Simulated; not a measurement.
# Hf2SnSe6: further runs on a relaxed guess

This session takes a relaxed cell of Hf2SnSe6 and sets out to see whether it has a gap, which orbitals make up the states near it and how charge is shared, tighten the relaxation and test it by its phonons.

Computed with an electronic-structure code (DFT PBE, scalar-relativistic, plane waves, PAW, unless a step's input says otherwise).

1 further run of the same task is left out (it didn't finish). Runs told in other sessions of the task aren't counted.

## 1. The starting structure

The structure is trigonal, space group P-3m1 (No. 164). Conventional cell: a = 3.805 Å, b = 3.805 Å, c = 21.193 Å, α = 90.00°, β = 90.00°, γ = 120.00°. Around Hf (site symmetry 3m) lie 6 Se at 2.70 Å. Sn (site symmetry -3m) is surrounded by 6 Se at 2.73 Å. Se (site symmetry 3m) has 3 Hf at 2.70 Å in its first shell of neighbours. Around Se (site symmetry 3m) lie 3 Sn at 2.73 Å.

Structure file:

```cif
data_structure
_symmetry_space_group_name_H-M 'P-3m1'
_symmetry_Int_Tables_number 164
_cell_length_a 3.8051
_cell_length_b 3.8051
_cell_length_c 21.1926
_cell_angle_alpha 90.000
_cell_angle_beta 90.000
_cell_angle_gamma 120.000
_cell_volume 265.73
loop_
_atom_site_label
_atom_site_type_symbol
_atom_site_symmetry_multiplicity
_atom_site_Wyckoff_symbol
_atom_site_fract_x
_atom_site_fract_y
_atom_site_fract_z
_atom_site_occupancy
Hf1 Hf 2 c 0.00000 0.00000 0.33433 1
Sn1 Sn 1 a 0.00000 0.00000 0.00000 1
Se1 Se 2 d 0.66667 0.33333 0.26061 1
Se2 Se 2 d 0.66667 0.33333 0.59198 1
Se3 Se 2 d 0.66667 0.33333 0.92375 1
```

It is the end of an earlier relaxation with the same method, from a generated guess; it needn't be the stable form of this composition. At a tolerance of 0.02 Å it has space group P-3m1 (No. 164); it has 29.53 Å³/atom, an uncorrected energy of -1.01 eV/atom over the elements.

## 2. Electronic structure at the relaxed geometry

input.yaml

```yaml
crystal:
  lattice:
    - [3.8050553274, 2.89e-08, 0.0]
    - [-1.9025276887, 3.2952745619, 0.0]
    - [0.0, 0.0, 21.1925654]
  atoms:
    - { symbol: Hf, position: [0.0, 0.0, 0.334325] }
    - { symbol: Hf, position: [0.0, 0.0, 0.665675] }
    - { symbol: Sn, position: [0.0, 0.0, 0.0] }
    - { symbol: Se, position: [0.6666666667, 0.3333333333, 0.260614] }
    - { symbol: Se, position: [0.6666666667, 0.3333333333, 0.591977] }
    - { symbol: Se, position: [0.6666666667, 0.3333333333, 0.923754] }
    - { symbol: Se, position: [0.3333333333, 0.6666666667, 0.076246] }
    - { symbol: Se, position: [0.3333333333, 0.6666666667, 0.408023] }
    - { symbol: Se, position: [0.3333333333, 0.6666666667, 0.739386] }
basis:
  ecutwfc: 420
kpoints:
  mp_grid: { grid: [12, 12, 2] }
  band_path:
    path:
      - [[0.0, 0.0, 0.0], [0.5, 0.0, 0.0], [0.33333333, 0.33333333, 0.0], [0.0, 0.0, 0.0], [0.0, 0.0, 0.5], [0.5, 0.0, 0.5], [0.33333333, 0.33333333, 0.5], [0.0, 0.0, 0.5]]
      - [[0.5, 0.0, 0.5], [0.5, 0.0, 0.0]]
      - [[0.33333333, 0.33333333, 0.5], [0.33333333, 0.33333333, 0.0]]
    npoints: 14
hamiltonian:
  xc: pbe
scf:
  occupations: { method: gaussian, width: 0.02 }
  n_extra_bands: 22
output:
  forces: true
  stress: true
  eigenvalues: true
  populations: true
  dos: { projected: true, de: 0.02, nscf_kmesh: { grid: [18, 18, 3] } }
  bader: true
```

On the command line:

```bash
> dft run input.yaml --threads 4 --pin off --max-ram 8192MiB --backend cpu --events-out ev --progress --plain --runs-dir out
```

The log of the run:

```text
Warning: RAYON_NUM_THREADS=4 ignored (pool sized by the plan → 4); use --threads N
scf.n_extra_bands = 22 over 81 filled bands (N_el = 162.0): the run solves 103 bands
Engine: dft, x86_64-unknown-linux-gnu
Pseudopotentials: kind: paw
Pseudopotential: Hf, paw, valence charge 26, recommended cutoff 420 eV (normal), Hf.paw
Pseudopotential: Sn, paw, valence charge 14, recommended cutoff 420 eV (normal), Sn.paw
Pseudopotential: Se, paw, valence charge 16, recommended cutoff 420 eV (normal), Se.paw
Functional definition: PBE
  parameter kappa = 0.804
  parameter beta = 0.06672455060314922
  exchange = pbe_x(kappa = kappa, mu = beta*pi^2/3)
  correlation = pbe_c(beta = beta)
Crystal: 9 atoms, lattice volume = 265.727 Å³
Basis set: ecut = 420 eV, 5171 PW (Γ), exchange–correlation on 54×54×288 points (8 copies of the dense FFT grid, shifted against one another)
Bands: 103, of which v1, the nominal top of the filled ones, is band 81 counted from 1 (80 counted from 0)
Symmetry: 12 space group operations
Space group: P-3m1 (ITA 164), of the structure as read, at distance tolerance 6.4e-5 Å
k-points: 38 of 288
Non-local potential: Hf, projectors of the file, l = 0: 3, l = 1: 2, l = 2: 2, l = 3: 3
Non-local potential: Sn, projectors of the file, l = 0: 2, l = 1: 2, l = 2: 2, l = 3: 2
Non-local potential: Se, projectors of the file, l = 0: 2, l = 1: 2, l = 2: 3, l = 3: 1
PAW form: soft (Blöchl's): semilocal exchange-correlation on the pseudo side does not see the compensation charge
PAW one-centre angular grid: Hf, 590 points (default); XC on 64 Gauss nodes
PAW one-centre angular grid: Sn, 590 points (default); XC on 64 Gauss nodes
PAW one-centre angular grid: Se, 590 points (default); XC on 64 Gauss nodes
Initial density: superposition of atomic densities (neutral atoms: chi_scale 0, normalization atom), corrected by the library's trained network
Initial wavefunctions: pseudopotential atomic-orbital guess
Functional: x = pbe(κ = 0.804, μ = 0.2195149727645171), c = pbe(β = 0.06672455060314922)
SCF iter   1: F=—  HF=-70290.461040 eV  |F-HF|=—  |Δ(HF+E_count)|=         —  Δρ=1.42e-3  dr2=9.15e-3  ethr=1.77e-3  ⟨swp⟩=6.0  Hψ=14021  notcnv=0  defer=27
preconditioner: auto → Resta (q_TF=auto, 2.512 Å⁻¹)  ε∞=3.2  [insulator: Δε(μ)=0.529 eV  Ē_g=14.200 eV  σ=0.020 eV  W_gap=1.00  n_scr=82 (ndim 8)  ℏωp=21.1 eV  f_vac=0.224  D(μ)=0.00/eV (n_scr^D=0)  ε∞_Penn≈3.2]
SCF iter   2: F=—  HF=-70290.460040 eV  |F-HF|=—  |Δ(HF+E_count)|=   1.00e-3  Δρ=8.54e-4  dr2=1.57e-3  ethr=5.65e-6  ⟨swp⟩=2.0  Hψ=6395  notcnv=0  defer=564
SCF iter   3: F=—  HF=-70290.460637 eV  |F-HF|=—  |Δ(HF+E_count)|=   5.97e-4  Δρ=3.78e-4  dr2=7.01e-4  ethr=9.71e-7  ⟨swp⟩=2.0  Hψ=4036  notcnv=0  defer=564
SCF iter   4: F=—  HF=-70290.460861 eV  |F-HF|=—  |Δ(HF+E_count)|=   2.24e-4  Δρ=1.35e-4  dr2=2.05e-4  ethr=4.33e-7  ⟨swp⟩=2.0  Hψ=4710  notcnv=0  defer=564
SCF iter   5: F=—  HF=-70290.460894 eV  |F-HF|=—  |Δ(HF+E_count)|=   3.32e-5  Δρ=5.11e-5  dr2=1.55e-5  ethr=1.27e-7  ⟨swp⟩=2.0  Hψ=3978  notcnv=0  defer=564
SCF iter   6: F=—  HF=-70290.461041 eV  |F-HF|=—  |Δ(HF+E_count)|=   1.47e-4  Δρ=3.07e-5  dr2=6.11e-6  ethr=9.60e-9  ⟨swp⟩=2.2  Hψ=6255  notcnv=0  defer=564
SCF iter   7: F=—  HF=-70290.461044 eV  |F-HF|=—  |Δ(HF+E_count)|=   2.83e-6  Δρ=1.07e-5  dr2=5.27e-7  ethr=3.77e-9  ⟨swp⟩=2.0  Hψ=5209  notcnv=0  defer=564
SCF iter   8: F=-70290.461044 eV  HF=-70290.461044 eV  |F-HF|=8.93e-8  |Δ(HF+E_count)|=   8.73e-8  Δρ=4.39e-6  dr2=5.87e-8  ethr=6.17e-11  ⟨swp⟩=8.8  Hψ=20197  notcnv=0
SCF 1 converged in 8 iterations: F = -70290.461044 eV  dr2 = 5.87e-8
NSCF: frozen V_eff on 129 k-points
NSCF: frozen V_eff on 101 k-points
SCF converged after 8 iterations
Free energy (F): -70290.461044 eV
Harris-Foulkes:  -70290.461044 eV  (|F-HF|=8.93e-8)
Internal energy: -70290.461044 eV  (E = F + TS)
E sigma→0 (E₀):  -70290.461044 eV
Fermi energy:    7.831337 eV
--- Per-component energies (eV) ---
  E_band       = -3009.289562
  E_kinetic    = 1736.262881
  E_local      = -38303.693761  (includes V_loc(G=0)·N_el)
  E_nonlocal   = -6095.683750
  E_hartree    = 18530.665822
  E_xc         = -1604.564413
  E_vxc        = -1213.348553  (∫ρ·V_xc dr)
  E_paw        = -29460.016003  (= ΣΔE_a)
  E_vpaw       = 3805.852621  (= ΣTr[D̂ρ^β])
  E_aug_tail   = -0.003578  (compensation charges beyond the density's cutoff)
  E_ewald      = -15093.428241
  E_smearing   = -0.000000  (= −TS)
  E_closure    = 0.000000  (closes the sum)
  Σ components = -70290.461044   (vs F -70290.461044, Δ=0.00e0)
--- Forces (eV/Å), atoms counted from 1 ---
  atom   1  Hf     0.00000000     0.00000000     0.00003090
  atom   2  Hf    -0.00000000     0.00000000    -0.00003090
  atom   3  Sn    -0.00000000     0.00000000     0.00000000
  atom   4  Se     0.00000000    -0.00000000     0.00080004
  atom   5  Se     0.00000000    -0.00000000     0.00113890
  atom   6  Se    -0.00000000     0.00000000     0.00027466
  atom   7  Se     0.00000000    -0.00000000    -0.00027466
  atom   8  Se    -0.00000000     0.00000000    -0.00113890
  atom   9  Se    -0.00000000     0.00000000    -0.00080004
  max |Σ_I F_I| component: 9.25e-18 eV/Å
--- Stress (GPa, compression-positive) ---
        0.002782      -0.000000       0.000000
        0.000000       0.002782      -0.000000
        0.000000      -0.000000      -0.002637
  P = ⅓ Tr σ = 0.0010 GPa (0.010 kbar)
--- Band table (eV; the first three rows and the last of 38) ---
  k-point 0: bands = ["-54.9761", "-54.9761", "-39.3921", "-39.3921", "-39.3921", "-39.3921", "-39.3736", "-39.3736", "-39.3733", "-39.3733", "-39.3660", "-39.3659", "-39.1567", "-39.1567", "-39.1567", "-39.1567", "-39.1563", "-39.1563", "-39.1563", "-39.1563", "-39.1502", "-39.1502", "-39.1502", "-39.1502", "-39.1498", "-39.1498", "-39.1498", "-39.1498", "-39.1474", "-39.1473", "-39.1472", "-39.1472", "-23.6123", "-23.6123", "-23.5478", "-23.5478", "-23.5478", "-23.5478", "-13.8489", "-13.8489", "-13.8077", "-13.7977", "-13.7977", "-6.2187", "-5.5470", "-5.5225", "-5.0535", "-5.0486", "-4.9506", "-4.9506", "-4.9308", "-4.9249", "-4.9249", "-4.9249", "-4.9249", "-4.9205", "-4.9205", "-4.9205", "-4.9205", "-4.9191", "-4.9191", "-4.3724", "-4.3360", "1.5624", "3.2420", "3.4299", "5.1368", "5.1368", "5.1412", "5.1412", "5.9463", "6.3077", "6.9082", "6.9082", "6.9528", "7.2898", "7.2898", "7.5890", "7.5890", "7.6048", "7.6048", "8.9780", "9.1167", "9.1167", "9.1199", "9.1199", "9.5868", "9.6344", "10.5228", "11.9939", "11.9939", "12.0017", "12.5622", "12.5622", "12.6189", "12.6189", "12.7683", "12.8530", "12.9014", "14.6167", "15.5384", "15.8116", "16.2233"]
  k-point 1: bands = ["-54.9761", "-54.9761", "-39.3921", "-39.3921", "-39.3921", "-39.3921", "-39.3736", "-39.3736", "-39.3733", "-39.3733", "-39.3660", "-39.3659", "-39.1567", "-39.1567", "-39.1567", "-39.1567", "-39.1563", "-39.1563", "-39.1563", "-39.1563", "-39.1502", "-39.1502", "-39.1502", "-39.1502", "-39.1498", "-39.1498", "-39.1498", "-39.1498", "-39.1474", "-39.1473", "-39.1472", "-39.1472", "-23.6123", "-23.6123", "-23.5478", "-23.5478", "-23.5478", "-23.5478", "-13.8489", "-13.8489", "-13.8077", "-13.7977", "-13.7977", "-6.2187", "-5.5480", "-5.5215", "-5.0545", "-5.0478", "-4.9506", "-4.9506", "-4.9309", "-4.9249", "-4.9249", "-4.9249", "-4.9249", "-4.9205", "-4.9205", "-4.9205", "-4.9205", "-4.9191", "-4.9191", "-4.3714", "-4.3369", "1.5626", "3.2262", "3.4493", "5.1368", "5.1368", "5.1412", "5.1412", "5.8489", "6.5515", "6.7850", "6.9081", "6.9081", "7.2898", "7.2898", "7.5887", "7.5887", "7.6050", "7.6050", "9.0228", "9.1167", "9.1167", "9.1199", "9.1199", "9.5403", "9.6575", "10.5208", "11.9918", "11.9938", "11.9938", "12.5641", "12.5641", "12.6171", "12.6171", "12.7637", "12.8519", "12.9019", "14.8503", "15.1053", "15.9731", "16.2231"]
  k-point 2: bands = ["-54.9759", "-54.9759", "-39.3921", "-39.3921", "-39.3920", "-39.3920", "-39.3736", "-39.3736", "-39.3734", "-39.3733", "-39.3660", "-39.3659", "-39.1567", "-39.1567", "-39.1567", "-39.1567", "-39.1564", "-39.1564", "-39.1563", "-39.1563", "-39.1502", "-39.1502", "-39.1502", "-39.1502", "-39.1498", "-39.1498", "-39.1498", "-39.1498", "-39.1473", "-39.1473", "-39.1472", "-39.1472", "-23.6107", "-23.6107", "-23.5554", "-23.5554", "-23.5495", "-23.5495", "-13.8512", "-13.8459", "-13.8058", "-13.7999", "-13.7978", "-6.1515", "-5.4866", "-5.4625", "-5.0467", "-5.0419", "-4.9501", "-4.9501", "-4.9248", "-4.9248", "-4.9248", "-4.9248", "-4.9203", "-4.9203", "-4.9200", "-4.9200", "-4.9163", "-4.9162", "-4.8827", "-4.3732", "-4.3379", "1.5564", "3.3235", "3.5079", "4.9098", "4.9495", "5.1688", "5.1744", "6.0062", "6.2362", "6.5469", "6.6778", "6.9000", "6.9957", "7.0114", "7.0835", "7.3415", "7.3589", "7.3822", "9.1351", "9.1376", "9.3305", "9.3741", "9.3771", "9.8182", "9.9036", "10.9668", "11.8154", "12.0257", "12.0628", "12.1522", "12.4599", "12.5080", "12.5677", "13.0278", "13.5416", "13.5696", "14.8699", "15.2111", "15.8042", "16.0064"]
  k-point 37: bands = ["-54.9728", "-54.9728", "-39.3918", "-39.3917", "-39.3917", "-39.3917", "-39.3737", "-39.3736", "-39.3736", "-39.3734", "-39.3656", "-39.3656", "-39.1565", "-39.1565", "-39.1563", "-39.1563", "-39.1562", "-39.1562", "-39.1559", "-39.1559", "-39.1501", "-39.1501", "-39.1501", "-39.1500", "-39.1499", "-39.1499", "-39.1497", "-39.1497", "-39.1469", "-39.1469", "-39.1468", "-39.1468", "-23.6256", "-23.6256", "-23.6256", "-23.6256", "-23.5852", "-23.5852", "-13.8585", "-13.8585", "-13.8021", "-13.8021", "-13.7765", "-4.9701", "-4.9701", "-4.9700", "-4.9700", "-4.9432", "-4.9432", "-4.9348", "-4.9348", "-4.9285", "-4.9285", "-4.9285", "-4.9285", "-4.9136", "-4.9136", "-4.3292", "-4.3292", "-4.2647", "-4.2647", "-4.2643", "-4.2643", "0.2462", "3.6452", "3.6465", "3.6465", "3.6856", "4.0080", "4.0919", "4.0919", "4.1222", "4.1222", "5.4909", "5.5289", "5.5289", "5.5695", "5.5858", "5.5858", "6.3865", "6.3865", "9.0392", "9.7444", "9.7728", "10.4275", "10.4275", "10.5379", "10.5379", "12.2124", "12.2124", "12.6146", "12.6146", "12.7352", "12.7352", "13.6740", "14.1658", "14.4386", "15.4269", "15.4269", "15.5633", "15.5882", "15.7513", "15.7513"]
--- Löwdin populations: 9 sites ---
  site symbol       q [e]
     0     Hf     25.2464
     1     Hf     25.2464
     2     Sn     13.3571
     3     Se     16.3049
     4     Se     16.3050
     5     Se     16.2585
     6     Se     16.2585
     7     Se     16.3050
     8     Se     16.3049
  spilling = 0.002551 (of n_electrons = 162.000000)
--- Bader charges: 9 sites ---
  site symbol  charge [e]  shift [e]
     0     Hf      1.9867     0.0011
     1     Hf      1.9867     0.0011
     2     Sn      1.2483     0.0017
     3     Se     -0.9947     0.0006
     4     Se     -0.9934     0.0006
     5     Se     -0.6227     0.0009
     6     Se     -0.6227     0.0009
     7     Se     -0.9934     0.0006
     8     Se     -0.9947     0.0006
  estimated error of the sums over rays = 8.6e-4 e
```

Wall time 53 s (4 threads of Intel Xeon 6975P-C (Granite Rapids), shared host); peak memory 2.3 GiB.

Per atom:

```tsv
atom	Löwdin electrons	Bader charge (e)	Bader volume (Å³)
Hf1	25.25	+1.99	13.8
Hf2	25.25	+1.99	13.8
Sn3	13.36	+1.25	17.3
Se4	16.30	-0.99	36.4
Se5	16.30	-0.99	36.4
Se6	16.26	-0.62	35.5
Se7	16.26	-0.62	35.5
Se8	16.30	-0.99	36.4
Se9	16.30	-0.99	36.4
```

The Löwdin counts miss 0.41 of the 162 electrons, which the atomic orbitals do not span, so they are no charges.

From bands.tsv, the levels nearest the gap at the path's corners, in eV from the valence-band top:

```tsv
point	band 78	band 79	band 80	band 81	band 82	band 83	band 84	band 85
Γ	-0.02	-0.02	0.00	0.00	1.37	1.51	1.51	1.51
M	-1.18	-1.15	-1.09	-0.63	0.46	0.70	0.77	3.18
K	-2.01	-2.01	-1.22	-1.22	1.43	2.14	2.16	2.83
Γ	-0.02	-0.02	0.00	0.00	1.37	1.51	1.51	1.51
A	-0.02	-0.02	0.00	0.00	1.42	1.51	1.51	1.51
L	-1.18	-1.15	-1.10	-0.63	0.45	0.73	0.75	3.18
H	-2.02	-2.02	-1.22	-1.22	1.43	2.14	2.17	2.82
A	-0.02	-0.02	0.00	0.00	1.42	1.51	1.51	1.51
L	-1.18	-1.15	-1.10	-0.63	0.45	0.73	0.75	3.18
M	-1.18	-1.15	-1.09	-0.63	0.46	0.70	0.77	3.18
H	-2.02	-2.02	-1.22	-1.22	1.43	2.14	2.17	2.82
K	-2.01	-2.01	-1.22	-1.22	1.43	2.14	2.16	2.83
```

Highest filled and lowest empty level along the path:

```
distance (1/Å)  highest filled (eV)  lowest empty (eV)
          0.00                 0.00               1.37
          0.27                -0.26               1.42
          0.54                -0.43               0.98
          0.82                -0.60               0.55
          1.03                -0.71               0.57
          1.19                -1.07               1.09
          1.35                -1.09               1.41
          1.50                -1.22               1.43
          1.82                -0.85               1.62
          2.13                -0.57               1.69
          2.45                -0.24               1.62
          2.63                 0.00               1.38
          2.67                 0.00               1.39
          2.71                 0.00               1.41
          2.75                 0.00               1.42
          3.03                -0.26               1.42
          3.30                -0.43               0.97
          3.57                -0.60               0.55
          3.78                -0.71               0.56
          3.94                -1.07               1.08
          4.10                -1.09               1.41
          4.26                -1.22               1.43
          4.57                -0.85               1.62
          4.89                -0.59               1.69
          5.20                -0.24               1.64
          5.37                -0.63               0.45
          5.41                -0.63               0.45
          5.45                -0.63               0.46
          5.50                -0.63               0.46
          5.53                -1.22               1.43
          5.57                -1.22               1.43
          5.61                -1.22               1.43
          5.65                -1.22               1.43
```

States per cell in windows of 1 eV, from dos.tsv and pdos.tsv (zero at the valence-band top):

| from | to | total | Hf 5d | Sn 5p | Se 4p |
| --- | --- | --- | --- | --- | --- |
| -7 | -6 | 1.18 | 0.00 | 0.00 | 0.40 |
| -6 | -5 | 0.00 | 0.00 | 0.00 | 0.00 |
| -5 | -4 | 3.78 | 0.49 | 0.39 | 2.32 |
| -4 | -3 | 6.67 | 0.98 | 0.41 | 4.73 |
| -3 | -2 | 10.81 | 2.42 | 0.53 | 7.45 |
| -2 | -1 | 8.23 | 0.59 | 0.18 | 7.15 |
| -1 | 0 | 4.51 | 0.18 | 0.05 | 4.19 |
| 0 | 1 | 0.91 | 0.42 | 0.01 | 0.31 |
| 1 | 2 | 5.09 | 2.76 | 0.04 | 1.55 |
| 2 | 3 | 4.23 | 3.04 | 0.02 | 0.97 |
| 3 | 4 | 4.58 | 3.23 | 0.40 | 0.52 |
| 4 | 5 | 7.90 | 2.63 | 1.50 | 2.23 |
| 5 | 6 | 6.94 | 1.37 | 1.26 | 1.69 |

A further 127 or so states lie below the table's range.

## 3. Tight relaxation for the response runs, on the response runs' mesh and smearing

input.yaml, as its differences from that of step 2:

```diff
@@ -19,8 +19,2 @@
   mp_grid: { grid: [12, 12, 2] }
-  band_path:
-    path:
-      - [[0.0, 0.0, 0.0], [0.5, 0.0, 0.0], [0.33333333, 0.33333333, 0.0], [0.0, 0.0, 0.0], [0.0, 0.0, 0.5], [0.5, 0.0, 0.5], [0.33333333, 0.33333333, 0.5], [0.0, 0.0, 0.5]]
-      - [[0.5, 0.0, 0.5], [0.5, 0.0, 0.0]]
-      - [[0.33333333, 0.33333333, 0.5], [0.33333333, 0.33333333, 0.0]]
-    npoints: 14
 hamiltonian:
@@ -28,4 +22,3 @@
 scf:
-  occupations: { method: gaussian, width: 0.02 }
-  n_extra_bands: 22
+  occupations: { method: fixed }
 output:
@@ -34,4 +27,6 @@
   eigenvalues: true
-  populations: true
-  dos: { projected: true, de: 0.02, nscf_kmesh: { grid: [18, 18, 3] } }
-  bader: true
+relax:
+  adjacent_minimum: "off"
+  f_tol: 0.001
+  max_steps: 60
+  cell: { stress_tol: 0.01 }
```

On the command line:

```bash
> dft run input.yaml --threads 4 --pin off --max-ram 8192MiB --backend cpu --events-out ev --progress --plain --runs-dir out
```

The log of the run, shortened:

```text
Warning: RAYON_NUM_THREADS=4 ignored (pool sized by the plan → 4); use --threads N
[...]
[... 5 set-up lines as earlier in the session ...]
[...]
Crystal: 9 atoms, lattice volume = 265.727 Å³
Basis set: ecut = 420 eV, 5171 PW (Γ), exchange–correlation on 54×54×288 points (8 copies of the dense FFT grid, shifted against one another)
Bands: 98, of which v1, the nominal top of the filled ones, is band 81 counted from 1 (80 counted from 0)
[... 2 set-up lines as earlier in the session ...]
k-points: 38 of 288
[...]
  cell:  # Å, volume = 265.7676 Å³
    - [3.805227665849536, 2.888506505553871e-8, -2.2037525467604918e-33]
    - [-1.9026138579399678, 3.295423811366529, 1.891602782409834e-33]
    - [-1.4390182564531879e-32, 3.385925309301619e-33, 21.19386068842166]
  atoms:
    - { symbol: Hf, position: [7.354300731628579e-35, -5.411599421309294e-37, 0.3342950361093186] }
    - { symbol: Hf, position: [-6.386562571284529e-35, -5.41159241531911e-36, 0.6657049638906811] }
    - { symbol: Sn, position: [9.04146843374089e-35, -5.41160090014711e-37, -1.1368789552391367e-21] }
    - { symbol: Se, position: [0.6666666666666665, 0.33333333333333326, 0.260596655935435] }
    - { symbol: Se, position: [0.6666666666666665, 0.33333333333333326, 0.5920202841782112] }
    - { symbol: Se, position: [0.6666666666666665, 0.33333333333333326, 0.9237606835380079] }
    - { symbol: Se, position: [0.3333333333333332, 0.6666666666666665, 0.07623931646199197] }
    - { symbol: Se, position: [0.3333333333333332, 0.6666666666666665, 0.40797971582178866] }
    - { symbol: Se, position: [0.3333333333333332, 0.6666666666666665, 0.7394033440645649] }
```

It took 38 s on 4 threads of Intel Xeon 6975P-C (Granite Rapids), shared host; peak memory 1.3 GiB.

Step by step:

| step | E - E(step 1) (eV/cell) | largest force component (eV/Å) | pressure (GPa) | volume (Å³) |
| --- | --- | --- | --- | --- |
| 1 | 0.0000 | 0.0011 | 0.00 | 265.73 |
| 2 | 0.0000 | 0.0031 | 0.00 | 265.82 |
| 3 | 0.0000 | 0.0003 | 0.00 | 265.77 |
| 4 | 0.0000 | 0.0003 | 0.00 | 265.77 |

Step 1 is the start. Step 4 repeats the geometry before it on a plane-wave basis chosen anew for that cell, so its energy need not be comparable with the rows above. Step 2 was tried and not accepted.

|  | before | after | change |
| --- | --- | --- | --- |
| a (Å) | 3.805 | 3.805 | 0.0 % |
| b (Å) | 3.805 | 3.805 | 0.0 % |
| c (Å) | 21.193 | 21.194 | 0.0 % |
| volume (Å³/atom) | 29.53 | 29.53 | 0.0 % |
| shortest distance (Å) | 2.695 | 2.695 | 0.0 % |
| space group (0.01 Å) | P-3m1 | P-3m1 | same |

Forces and stress were held to the start's 12 operations: a distortion of lower symmetry was not tested.

[end of part 1 of 2]
